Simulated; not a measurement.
# Ga3Sb: the cost of one run

Method: DFT r2SCAN, scalar-relativistic, plane waves, PAW.

## 1. The system as given

It takes space group P6/mmm (No. 191, hexagonal). The conventional cell has a = 4.633 Å, b = 4.633 Å, c = 4.889 Å, α = 90.00°, β = 90.00°, γ = 120.00°. Around Ga (site symmetry 6/mmm) lie 2 Sb at 2.44 Å. Around Ga (site symmetry -6m2) lie 3 Ga at 2.67 Å and 3 Sb at 2.67 Å. Sb (site symmetry 6/mmm) is surrounded by 8 Ga at 2.44 to 2.67 Å.

Structure file:

```cif
data_structure
_symmetry_space_group_name_H-M 'P6/mmm'
_symmetry_Int_Tables_number 191
_cell_length_a 4.6328
_cell_length_b 4.6328
_cell_length_c 4.8894
_cell_angle_alpha 90.000
_cell_angle_beta 90.000
_cell_angle_gamma 120.000
_cell_volume 90.88
loop_
_atom_site_label
_atom_site_type_symbol
_atom_site_symmetry_multiplicity
_atom_site_Wyckoff_symbol
_atom_site_fract_x
_atom_site_fract_y
_atom_site_fract_z
_atom_site_occupancy
Ga1 Ga 1 b 0.00000 0.00000 0.50000 1
Ga2 Ga 2 c 0.33333 0.66667 0.00000 1
Sb1 Sb 1 a 0.00000 0.00000 0.00000 1
```

This is candidate A: Li3N type (P6/mmm, No. 191).

(A quick probe on a coarse mesh, which set the mesh and smearing, is not shown.)

## 3. Rough relaxation on the coarse mesh (candidate A)

input.yaml

```yaml
crystal:
  lattice:
    - [4.6327971841, 0.0, 0.0]
    - [-2.3163985921, 4.0121200521, 0.0]
    - [0.0, 0.0, 4.8894366776]
  atoms:
    - { symbol: Ga, position: [0.0, 0.0, 0.5] }
    - { symbol: Ga, position: [0.3333333333, 0.6666666667, 0.0] }
    - { symbol: Ga, position: [0.6666666667, 0.3333333333, 0.0] }
    - { symbol: Sb, position: [0.0, 0.0, 0.0] }
basis:
  ecutwfc: 500
kpoints:
  mp_grid: { grid: [6, 6, 4] }
hamiltonian:
  xc: r2scan
scf:
  occupations: { method: gaussian, width: 0.1 }
  lower_state_search: "off"
output:
  forces: true
  stress: true
  eigenvalues: true
relax:
  adjacent_minimum: "off"
  f_tol: 0.04
  max_steps: 70
  cell: { stress_tol: 0.4 }
```

The run is started by

```sh
$ dft run input.yaml --threads 1 --pin off --max-ram 3072MiB --backend cpu --events-out ev --progress --plain --runs-dir out
```

Q: Estimate wall time and peak memory on 1 thread of Intel Xeon 6975P-C (Granite Rapids), shared host.

About 34 s, with a peak of 0.78 GiB.
